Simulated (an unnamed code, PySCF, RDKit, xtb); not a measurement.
# GaBHO: from the formula to a structure, part 2 of 2

Task: start from the formula GaBHO (odd number of electrons), draw up candidate structures, narrow them down in stages, and characterise the one that lies lowest at 298.15 K.

xtb, the unnamed code and PySCF; isolated molecules. Earlier steps stand in the parts before.

**13. Density, orbitals and dipole (PBE0/def2-TZVPD)**

input.yaml reads:

```yaml
basis:
  gaussian:
    orbitals: def2-TZVPD
crystal:
  periodic: [false, false, false]
  atoms:
    - {symbol: B, position_ang: [-0.753747, -1.001513, 0.511204]}
    - {symbol: Ga, position_ang: [1.081768, -0.554440, -0.897857]}
    - {symbol: O, position_ang: [-0.843408, 0.036963, -0.222078]}
    - {symbol: H, position_ang: [-1.344851, -1.632101, 1.333901]}
magnetization:
  spin_polarized: true
  initial_magnetization: 1
hamiltonian:
  xc: {name: PBE0}
output: {forces: true, orbitals: {seedname: orbitals}}
```

Started as:

```sh
$ dft run input.yaml --threads 1 --pin off --max-ram 2610MiB --events-out events.jsonl --progress --plain --runs-dir runs
```

What it wrote (excerpt; [...] marks lines left out):

```text
Warning: RAYON_NUM_THREADS=1 ignored (pool sized by the plan → 1); use --threads N
Functional definition: PBE0
  name "PBE0"
[...]
824 factors; their error is unknown
[...]
mean field -55108.83485213 eV, -2025.2123267060 hartree, gradient 7.9e-6 eV, S^2 0.756446; 0 other end points of the search recorded, 0 dependent functions left out
[...]
reference -55108.83488324 eV, -2025.2123278490 hartree; 23, 22 occupied and 117, 118 virtual orbitals, 824 factors
Total energy: -55108.83488324 eV, -2025.2123278490 hartree
Atom 0 at    -0.753747    -1.001513     0.511204 Å, force     0.109264     0.239689    -0.243540 eV/Å
Atom 1 at     1.081768    -0.554440    -0.897857 Å, force    -0.297037     0.021315     0.156878 eV/Å
Atom 2 at    -0.843408     0.036963    -0.222078 Å, force     0.189743    -0.255099     0.081889 eV/Å
Atom 3 at    -1.344851    -1.632101     1.333901 Å, force    -0.001970    -0.005906     0.004773 eV/Å
Dipole moment:     0.198001    -0.172263     0.014799 e Å
```

Wall time 6.6 s (1 thread of Intel Xeon 6975P-C (Granite Rapids), shared host).

**14. Frequencies after a tight-binding relaxation (GFN2-xTB)**

start.xyz reads:

```xyz
4
c191
B     -0.753747    -1.001513     0.511204
Ga     1.081768    -0.554440    -0.897857
O     -0.843408     0.036963    -0.222078
H     -1.344851    -1.632101     1.333901
```

Started as:

```sh
$ xtb start.xyz --gfn 2 --ohess tight --uhf 1
```

What it wrote (excerpt; [...] marks lines left out):

```text
* xtb version 6.7.1
[...]
          :  # basis functions                  19          :
[...]
          :  # electrons                        13          :
[...]
          :  Hamiltonian                  GFN2-xTB          :
[...]
          :  net charge                          0          :
          :  unpaired electrons                  1          :
[...]
   *** convergence criteria satisfied after 13 iterations ***
[...]
   *** GEOMETRY OPTIMIZATION CONVERGED AFTER 8 ITERATIONS ***
[...]
   *** convergence criteria satisfied after 3 iterations ***
[...]
         ::                     SUMMARY                     ::
         :::::::::::::::::::::::::::::::::::::::::::::::::::::
         :: total energy              -7.013788948475 Eh    ::
         :: gradient norm              0.000418549732 Eh/a0 ::
         :: HOMO-LUMO gap              2.005839711627 eV    ::
         ::.................................................::
         :: SCC energy                -7.048746904131 Eh    ::
         :: -> isotropic ES            0.047384121786 Eh    ::
         :: -> anisotropic ES          0.003073168779 Eh    ::
         :: -> anisotropic XC          0.000329355153 Eh    ::
         :: -> dispersion             -0.001546736041 Eh    ::
         :: repulsion energy           0.034957955656 Eh    ::
         :: add. restraining           0.000000000000 Eh    ::
         :: total charge               0.000000000000 e     ::
         :::::::::::::::::::::::::::::::::::::::::::::::::::::
[...]
         7        1.0000           -0.2468897              -6.7182 (HOMO)
         8                         -0.1731765              -4.7124 (LUMO)
[...]
     #   Z          covCN         q      C6AA      α(0)
     1   5 B        2.387     0.265    22.763     8.874
     2  31 Ga       1.372     0.269   252.273    38.035
     3   8 O        1.499    -0.436    21.690     6.280
     4   1 H        0.937    -0.098     5.479     3.660
Molecule has the following symmetry elements: (sigma)
It seems to be the Cs point group
[...]
          | TOTAL ENERGY               -7.013788948475 Eh   |
          | TOTAL ENTHALPY             -6.995747933768 Eh   |
          | TOTAL FREE ENERGY          -7.027724045799 Eh   |
          | GRADIENT NORM               0.000418550897 Eh/α |
[...]
```

**15. Electronic excitations (TD-PBE0/def2-SVPD)**

mol.xyz reads:

```xyz
4
BGaHO
B     -0.753747    -1.001513     0.511204
Ga     1.081768    -0.554440    -0.897857
O     -0.843408     0.036963    -0.222078
H     -1.344851    -1.632101     1.333901
```

job.py reads:

```python
from pyscf import gto, dft, tdscf

mol = gto.Mole()
mol.atom = 'mol.xyz'
mol.verbose = 3
mol.basis = 'def2-svpd'
mol.spin = 1
mol.max_memory = 1860
mol.build()

mf = dft.UKS(mol, xc='pbe0')
mf = mf.density_fit(auxbasis='def2-universal-jkfit')
mf.grids.level = 2
mf.max_cycle = 100
mf.kernel()
if not mf.converged:
    mf = mf.newton().run(mf.mo_coeff, mf.mo_occ)

etot = mf.e_tot
print('E = %.10f Eh' % etot)

td = mf.TDA()
td.nstates = 5
td.kernel()
td.analyze()
roots = td.e * 27.211386
osc = td.oscillator_strength()
print('state   eV      nm      f')
for i, (w, f) in enumerate(zip(roots, osc), 1):
    print('%3d %9.4f %8.1f %9.5f' % (i, w, 1239.842 / w, f))
```

Started as:

```sh
$ OMP_NUM_THREADS=1 python job.py
```

What it wrote:

```text
WARN: HOMO -0.151323537500291 >= LUMO -0.151323537500291

converged SCF energy = -2024.85416474953  <S^2> = 0.75606441  2S+1 = 2.0060552
E = -2024.8541647495 Eh
Excitation energies (eV)
[1.84916917 3.04513804 3.2797775  3.76922053 3.875202  ]

** Excitation energies and oscillator strengths **
state   eV      nm      f
  1    1.8492    670.5   0.00002
  2    3.0451    407.2   0.00538
  3    3.2798    378.0   0.01686
  4    3.7692    328.9   0.00184
  5    3.8752    319.9   0.05018
```

The roots found:

```tsv
excited state	energy (eV)	strength
1	1.849	0.0000
2	3.045	0.0054
3	3.280	0.0169
4	3.769	0.0018
5	3.875	0.0502
```

**16. The cation at the same geometry (PBE0/def2-TZVPD)**

input.yaml reads:

```yaml
crystal:
  periodic: [false, false, false]
  atoms:
    - symbol: B
      position_ang: [-0.753747, -1.001513, 0.511204]
    - symbol: Ga
      position_ang: [1.081768, -0.554440, -0.897857]
    - symbol: O
      position_ang: [-0.843408, 0.036963, -0.222078]
    - symbol: H
      position_ang: [-1.344851, -1.632101, 1.333901]
basis:
  gaussian: {orbitals: def2-TZVPD}
total_charge: 1
hamiltonian: {xc: {name: PBE0}}
```

Started as:

```sh
$ dft run input.yaml --threads 1 --pin off --max-ram 2610MiB --events-out events.jsonl --progress --plain --runs-dir runs
```

What it wrote:

```text
Warning: RAYON_NUM_THREADS=1 ignored (pool sized by the plan → 1); use --threads N
[... 2 set-up lines as earlier in the session ...]
  parameter a = 0.25
  parameter kappa = 0.804
  parameter beta = 0.06672455060314922
  exchange = (1 - a)*pbe_x(kappa = kappa, mu = beta*pi^2/3) + a*exact_x
  correlation = pbe_c(beta = beta)
824 factors; their error is unknown
mean field evaluation 1: about -55075.8728 eV, gradient 1.1e2 eV
mean field evaluation 2: about -54839.8869 eV, gradient 2.1e2 eV
mean field evaluation 4: about -55100.8001 eV, gradient 1.8e1 eV
mean field evaluation 8: about -55101.2944 eV, gradient 5.2e-1 eV
mean field evaluation 16: about -55101.4691 eV, gradient 1.1e-4 eV
mean field -55101.46911282 eV, -2024.9416407788 hartree, gradient 3.2e-5 eV, S^2 0.000000; 0 other end points of the search recorded, 0 dependent functions left out
reference -55101.46914267 eV, -2024.9416418759 hartree; 22, 22 occupied and 118, 118 virtual orbitals, 824 factors
Total energy: -55101.46914267 eV, -2024.9416418759 hartree
```

Run time: 1.9 s. Hardware: 1 thread of Intel Xeon 6975P-C (Granite Rapids), shared host.

Difference from the parent: 7.37 eV. Only this spin of the product was run; a higher spin can lie lower.

**17. The anion at the same geometry (PBE0/def2-TZVPD)**

input.yaml reads:

```yaml
basis:
  gaussian: {orbitals: def2-TZVPD}
crystal:
  periodic: [false, false, false]
  atoms:
    - {symbol: B, position_ang: [-0.753747, -1.001513, 0.511204]}
    - {symbol: Ga, position_ang: [1.081768, -0.554440, -0.897857]}
    - {symbol: O, position_ang: [-0.843408, 0.036963, -0.222078]}
    - {symbol: H, position_ang: [-1.344851, -1.632101, 1.333901]}
total_charge: -1
hamiltonian: {xc: pbe0}
scf: {lower_state_search: "off"}
```

Started as:

```sh
$ dft run input.yaml --threads 1 --pin off --max-ram 2610MiB --events-out events.jsonl --progress --plain --runs-dir runs
```

What it wrote (excerpt; [...] marks lines left out):

```text
Warning: RAYON_NUM_THREADS=1 ignored (pool sized by the plan → 1); use --threads N
[... 2 set-up lines as earlier in the session ...]
[...]
824 factors; their error is unknown
[...]
mean field -55109.29799168 eV, -2025.2293467706 hartree, gradient 3.9e-6 eV, S^2 0.000000; 0 other end points of the search recorded, 0 dependent functions left out
reference -55109.29802678 eV, -2025.2293480605 hartree; 23, 23 occupied and 117, 117 virtual orbitals, 824 factors
Total energy: -55109.29802678 eV, -2025.2293480605 hartree
Checks for a lower state left out: stability, starts, cluster_reference, orbital_swaps, neighbouring_geometries, increment
```

Wall time 1.4 s (1 thread of Intel Xeon 6975P-C (Granite Rapids), shared host).

Parent less the species with the added electron: 0.46 eV.

**18. The quartet at the same geometry (PBE0/def2-TZVPD)**

input.yaml reads:

```yaml
basis:
  gaussian:
    orbitals: def2-TZVPD
crystal:
  periodic: [false, false, false]
  atoms:
    - {symbol: B, position_ang: [-0.753747, -1.001513, 0.511204]}
    - {symbol: Ga, position_ang: [1.081768, -0.554440, -0.897857]}
    - {symbol: O, position_ang: [-0.843408, 0.036963, -0.222078]}
    - {symbol: H, position_ang: [-1.344851, -1.632101, 1.333901]}
total_charge: 0
magnetization:
  spin_polarized: true
  initial_magnetization: 3
hamiltonian:
  xc: pbe0
```

Started as:

```sh
$ dft run input.yaml --threads 1 --pin off --max-ram 2610MiB --events-out events.jsonl --progress --plain --runs-dir runs
```

What it wrote (excerpt; [...] marks lines left out):

```text
Warning: RAYON_NUM_THREADS=1 ignored (pool sized by the plan → 1); use --threads N
[... 7 set-up lines as earlier in the session ...]
824 factors; their error is unknown
mean field evaluation 1: about -55092.2567 eV, gradient 4.7e1 eV
mean field evaluation 2: about -54941.4815 eV, gradient 1.5e2 eV
mean field evaluation 4: about -55104.0065 eV, gradient 1.8e1 eV
mean field evaluation 8: about -55105.1929 eV, gradient 1.7e-1 eV
mean field evaluation 16: about -55105.3683 eV, gradient 1.5e-3 eV
mean field -55105.36829720 eV, -2025.0849331618 hartree, gradient 6.0e-5 eV, S^2 3.755625; 2 other end points of the search recorded, 0 dependent functions left out
reference -55105.36832888 eV, -2025.0849343261 hartree; 24, 21 occupied and 116, 119 virtual orbitals, 824 factors
Total energy: -55105.36832888 eV, -2025.0849343261 hartree
```

Run time: 4.5 s. Hardware: 1 thread of Intel Xeon 6975P-C (Granite Rapids), shared host.

It lies 3.47 eV above the doublet.

**19. Stability of the SCF solution (PBE0/def2-SVP)**

start.xyz, as its differences from that of step 14:

```diff
@@ -1,3 +1,3 @@
 4
-c191
+
 B     -0.753747    -1.001513     0.511204
```

job.py reads:

```python
from pyscf import gto, dft

mol = gto.Mole()
mol.atom = 'start.xyz'
mol.basis = 'def2-svp'
mol.max_memory = 1860
mol.verbose = 3
mol.spin = 1
mol.build()

myscf = dft.UKS(mol)
myscf.xc = 'pbe0'
myscf = myscf.density_fit(auxbasis='def2-universal-jkfit')
myscf.grids.level = 3
myscf.max_cycle = 100
myscf.kernel()
if not myscf.converged:
    myscf = myscf.newton().run(myscf.mo_coeff, myscf.mo_occ)

etot = myscf.e_tot
print('Final energy', etot)
mo_i, mo_e, stable_i, stable_e = myscf.stability(internal=True, external=True, return_status=True)
print('stable: internal', stable_i, 'external', stable_e)
```

Started as:

```sh
$ OMP_NUM_THREADS=1 python job.py
```

What it wrote:

```text
WARN: HOMO -0.151080536354424 >= LUMO -0.151080536354424

converged SCF energy = -2024.8470124449  <S^2> = 0.75563218  2S+1 = 2.0056243
Final energy -2024.8470124449007
<class 'pyscf.df.df_jk.DFUKS'> wavefunction is stable in the internal stability analysis
<class 'pyscf.df.df_jk.DFUKS'> wavefunction is stable in the real -> complex stability analysis
<class 'pyscf.df.df_jk.DFUKS'> wavefunction has an UHF/UKS -> GHF/GKS instability
stable: internal True external False
```

The stability test raises a flag; for an open shell a flag towards a general spinor solution can be the free rotation of the spin.

**20. Summary of results**

What follows sums up all 2 parts.

| quantity | value |
| --- | --- |
| lowest structure found | [BH]1[O][Ga]1, doublet, Cs |
| next finalist | O=[B][GaH], doublet, 6.3 kcal/mol higher in G |
| share at equilibrium, among the finalists | 100.0 % |
| funnel | 25 starts, 8 minima at GFN2-xTB, 4 screening runs, 1 rescued, 3 relaxed, 3 ranked |
| harmonic wavenumbers, lowest and highest (B3LYP/6-31G*) | 259 and 2681 cm⁻¹ |
| rotational constants, same geometry | 1.351, 0.1781, 0.1573 cm⁻¹ |
| dipole moment (PBE0/def2-TZVPD) | 1.26 D |
| HOMO energy (highest over α and β) (PBE0/def2-TZVPD) | -5.19 eV |
| LUMO energy (lowest over α and β) (PBE0/def2-TZVPD) | -2.18 eV |
| lowest excitation (TD-PBE0/def2-SVPD) | 1.85 eV (f = 0.000) |
| strongest of the states computed, same level | 3.88 eV (f = 0.050) |
| vertical ionisation energy (to the singlet cation) | 7.37 eV |
| vertical electron affinity | 0.46 eV |
| vertical quartet less doublet | +3.47 eV |

**Reading.** The lowest structure found is `[BH]1[O][Ga]1`. Among the finalists first place is clear (6.3 kcal/mol); structures outside the list aren't covered. r2SCAN-D4/def2-SVP, B3LYP/6-31G* and MP2/def2-TZVP already put its bonding pattern lowest among the structures in one piece; GFN2-xTB, HF/STO-3G and HF/def2-TZVP favour the doublet [BH][O][Ga]. The stability test raises a flag; for an open shell a flag towards a general spinor solution can be the free rotation of the spin. Lowest found is not proven lowest: the search is finite, and each finalist counts with one conformer.
